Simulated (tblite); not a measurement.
# CH5BTe (SMILES BC[TeH]): GFN2-xTB

What is the vertical electron affinity of CH5BTe at GFN2-xTB? 

The calculation is run with tblite 0.8.0.

16 further runs of the same task are left out: 16 set aside as unsound or not needed.

## (1) Starting point

CH5BTe has 8 atoms, charge 0, and is taken as a singlet. As SMILES, `BC[TeH]`. The shape comes from GFN2-xTB, which is rough for such elements, and wasn't checked as a minimum. This is one conformer, not always the lowest.

Bond lengths: B1–C2 1.554 Å, C2–Te3 2.169 Å, B1–H4 1.169 Å, B1–H5 1.171 Å, C2–H6 1.089 Å, C2–H7 1.088 Å, Te3–H8 1.653 Å. Angles: B1–C2–Te3 114.6°, B1–C2–H6 109.6°, B1–C2–H7 110.3°, Te3–C2–H6 108.2°, Te3–C2–H7 108.1°, C2–B1–H4 122.2°, C2–B1–H5 118.5°, C2–Te3–H8 92.1°, H6–C2–H7 105.6°, H4–B1–H5 119.2°.

## (2) Energy and gradient at GFN2-xTB

The input, input.xyz:

```xyz
8
start geometry
B     -0.482580     0.769140    -1.013600
C      0.293720     0.108040     0.159460
Te    -0.596970    -1.718940     0.917510
H     -1.443620     0.288170    -1.474380
H     -0.082960     1.779790    -1.450040
H      1.311100    -0.115960    -0.156210
H      0.391380     0.806740     0.988200
H      0.609930    -1.916990     2.029050
```

The input, xtb_job.py:

```python
import json
import numpy as np
from tblite.interface import Calculator
from tblite.interface import symbols_to_numbers

symbols = list(map(str, np.loadtxt("input.xyz", skiprows=2, usecols=0, dtype=str, ndmin=1)))
numbers = np.array(symbols_to_numbers(symbols))
positions = np.loadtxt("input.xyz", skiprows=2, usecols=(1, 2, 3), ndmin=2) / 0.52917721

tb = Calculator("GFN2-xTB", numbers, positions, charge=0, uhf=0)
tb.set("accuracy", 0.1)
tb.add("spin-polarization", 1.0)
result = tb.singlepoint()

print(f"Total energy: {result.get('energy') * 2625.4996:.8f} kJ/mol")
eps = np.atleast_2d(result.get("orbital-energies")) * 27.211386
occ = np.atleast_2d(result.get("orbital-occupations"))
filled = occ.sum(axis=0) if eps.shape[0] == 1 else occ[0]
homo = np.nonzero(filled > 0.5)[0].max()
print(f"HOMO {eps[0, homo]:.4f} eV")
if homo + 1 < eps.shape[1]:
    print(f"LUMO {eps[0, homo + 1]:.4f} eV, gap {eps[0, homo + 1] - eps[0, homo]:.4f} eV")
mu = result.get("dipole") * 2.541746
print(f"Dipole moment: {np.linalg.norm(mu):.4f} D, components " + " ".join(f"{c:.4f}" for c in mu))
q = result.get("charges")
g = result.get("gradient")
print("atom     charge      dE/dx        dE/dy        dE/dz   (Eh/bohr)")
for i, s in enumerate(symbols):
    print(f"{s:<2}{i + 1:<3} {q[i]:9.4f} {g[i, 0]:12.7f} {g[i, 1]:12.7f} {g[i, 2]:12.7f}")
print(f"gradient norm {np.linalg.norm(g):.6f} Eh/bohr")
out = {k: np.asarray(result.get(k)).tolist() for k in ("energy", "gradient", "charges", "dipole", "orbital-energies", "orbital-occupations")}
out.update(symbols=symbols, positions=(positions * 0.529177210903).tolist())
json.dump(out, open("results.json", "w"))
```

Command:

```sh
python xtb_job.py
```

The program printed:

```text
------------------------------------------------------------
  cycle        total energy    energy error   density error
------------------------------------------------------------
      1     -8.914721945444  -8.9956787E+00   3.5127355E-01
      2     -8.954238334424  -3.9516389E-02   1.9107556E-01
      3     -8.900260269679   5.3978065E-02   2.1098604E-01
      4     -8.973079458332  -7.2819189E-02   3.4092101E-02
      5     -8.973632237252  -5.5277892E-04   3.3083877E-02
      6     -8.974840171576  -1.2079343E-03   1.4827529E-02
      7     -8.974868726641  -2.8555065E-05   9.6345933E-03
      8     -8.974942049325  -7.3322685E-05   2.6014304E-03
      9     -8.974966809822  -2.4760496E-05   6.2532378E-04
     10     -8.974968435151  -1.6253293E-06   2.1281006E-04
     11     -8.974968496479  -6.1328199E-08   9.4116871E-05
     12     -8.974968519369  -2.2889461E-08   1.4853849E-05
     13     -8.974968520355  -9.8665787E-10   4.8989660E-06
     14     -8.974968520619  -2.6399860E-10   2.8908956E-07
------------------------------------------------------------

 total:                                   0.007 sec
Total energy: -23563.77626090 kJ/mol
HOMO -9.6552 eV
LUMO -7.0111 eV, gap 2.6440 eV
Dipole moment: 1.0647 D, components 0.5899 0.8581 -0.2222
atom     charge      dE/dx        dE/dy        dE/dz   (Eh/bohr)
B 1      0.2555   -0.0001195   -0.0000759    0.0001541
C 2     -0.1610    0.0002716   -0.0002180   -0.0000398
Te3      0.0214   -0.0002486    0.0002012   -0.0001780
H 4     -0.1098   -0.0001281   -0.0000363   -0.0000318
H 5     -0.1058    0.0001170    0.0000040   -0.0000792
H 6      0.0396    0.0000494    0.0001539    0.0000396
H 7      0.0378   -0.0001140   -0.0000890    0.0001021
H 8      0.0222    0.0001723    0.0000602    0.0000330
gradient norm 0.000658 Eh/bohr
```

Run time: 0.23 s. Hardware: 1 thread of Intel Xeon at 2.70GHz, shared host.

## (3) The doublet anion

The input, molecule.xyz:

```xyz
8

B     -0.482580     0.769140    -1.013600
C      0.293720     0.108040     0.159460
Te    -0.596970    -1.718940     0.917510
H     -1.443620     0.288170    -1.474380
H     -0.082960     1.779790    -1.450040
H      1.311100    -0.115960    -0.156210
H      0.391380     0.806740     0.988200
H      0.609930    -1.916990     2.029050
```

The input, script.py:

```python
import json
import numpy as np
from ase.io import read
from tblite.ase import TBLite
from ase.units import kJ, mol as mol_
from ase.units import Debye

atoms = read("molecule.xyz")
start = atoms.get_positions()

atoms.calc = TBLite(
    method="GFN2-xTB",
    charge=-1,
    multiplicity=2,
    accuracy=0.1,
    spin_polarization=1.0,
)
print(f"Potential energy: {atoms.get_potential_energy() / (kJ / mol_):.6f} kJ/mol")
print(f"Dipole: {np.linalg.norm(atoms.get_dipole_moment()) / Debye:.4f} D")
for a, q in zip(atoms, atoms.get_charges()):
    print(f"{a.symbol}{a.index + 1} {q:+.4f}")
print("Forces (eV/angstrom):")
for a, F in zip(atoms, atoms.get_forces()):
    print(f"{a.symbol:<2} {F[0]:11.6f} {F[1]:11.6f} {F[2]:11.6f}")
json.dump(dict(energy=atoms.get_potential_energy(), forces=atoms.get_forces().tolist(), dipole=atoms.get_dipole_moment().tolist(), charges=atoms.get_charges().tolist(),
               symbols=atoms.get_chemical_symbols(), start=start.tolist(), final=atoms.positions.tolist()), open("results.json", "w"))
```

Command:

```sh
python script.py
```

The program printed:

```text
------------------------------------------------------------
  cycle        total energy    energy error   density error
------------------------------------------------------------
      1     -9.050827020836  -9.1317838E+00   3.5951904E-01
      2     -8.698542322698   3.5228470E-01   3.0363241E-01
      3     -8.908542561463  -2.1000024E-01   3.6223773E-01
      4     -8.975443854949  -6.6901293E-02   2.5165518E-01
      5     -9.006100469925  -3.0656615E-02   1.8254496E-01
      6     -9.044733786809  -3.8633317E-02   1.3411583E-01
      7     -9.000776956169   4.3956831E-02   1.9429950E-01
      8     -9.021549410327  -2.0772454E-02   1.6879353E-01
      9     -9.065093060420  -4.3543650E-02   8.3307775E-02
     10     -8.911436301729   1.5365676E-01   2.6665301E-01
     11     -9.059218140288  -1.4778184E-01   1.0369585E-01
     12     -9.065567511348  -6.3493711E-03   8.9788899E-02
     13     -9.083679494385  -1.8111983E-02   2.7077249E-02
     14     -9.085339208903  -1.6597145E-03   4.4209363E-03
     15     -9.084951555423   3.8765348E-04   1.3765243E-02
     16     -9.085343038735  -3.9148331E-04   4.7860475E-03
     17     -9.085363703713  -2.0664977E-05   3.6889792E-03
     18     -9.085394819434  -3.1115722E-05   4.2745906E-04
     19     -9.085394930788  -1.1135354E-07   3.3807664E-04
     20     -9.085395086947  -1.5615902E-07   2.0199784E-04
     21     -9.085395172062  -8.5115364E-08   7.3766657E-05
     22     -9.085395185248  -1.3186339E-08   5.1295169E-06
     23     -9.085395185304  -5.5919713E-11   9.0126091E-07
------------------------------------------------------------

 total:                                   0.012 sec
Potential energy: -23853.701777 kJ/mol
Dipole: 2.7066 D
B1 +0.1052
C2 -0.1448
Te3 -0.0705
H4 -0.2775
H5 -0.2788
H6 -0.0923
H7 -0.0959
H8 -0.1454
Forces (eV/angstrom):
B    -0.343536   -0.064654   -0.221263
C     0.550739    0.233925    0.179394
Te   -1.566618   -0.650470   -0.797035
H    -0.658804   -0.356683   -0.386303
H     0.220509    0.802190   -0.289577
H     0.412828   -0.318921    0.148928
H     0.254595    0.243216    0.524263
H     1.130286    0.111397    0.841593
```

It took 0.96 s on 1 thread of Intel Xeon at 2.70GHz, shared host.

## (4) Summary of results

At GFN2-xTB:

| quantity | value |
| --- | --- |
| singlet CH5BTe: total energy | -8.97497 Eh |
| singlet CH5BTe: dipole moment | 1.06 D |
| singlet CH5BTe: HOMO energy | -9.66 eV |
| singlet CH5BTe: LUMO energy | -7.01 eV |
| singlet CH5BTe: HOMO–LUMO gap | 2.64 eV |
| singlet CH5BTe: largest force on an atom | 0.019 eV/Å |
| doublet anion: total energy | -9.08540 Eh |
| doublet anion: largest force on an atom | 1.874 eV/Å |
| vertical electron affinity (to the doublet anion) | 3.005 eV |

What this shows: At fixed nuclei the extra electron is bound by 3.00 eV (69 kcal/mol). A minimal valence basis can't be trusted even for the sign of an electron affinity. xTB total energies overstate such differences by several eV unless an empirical shift is taken off; none is applied here.
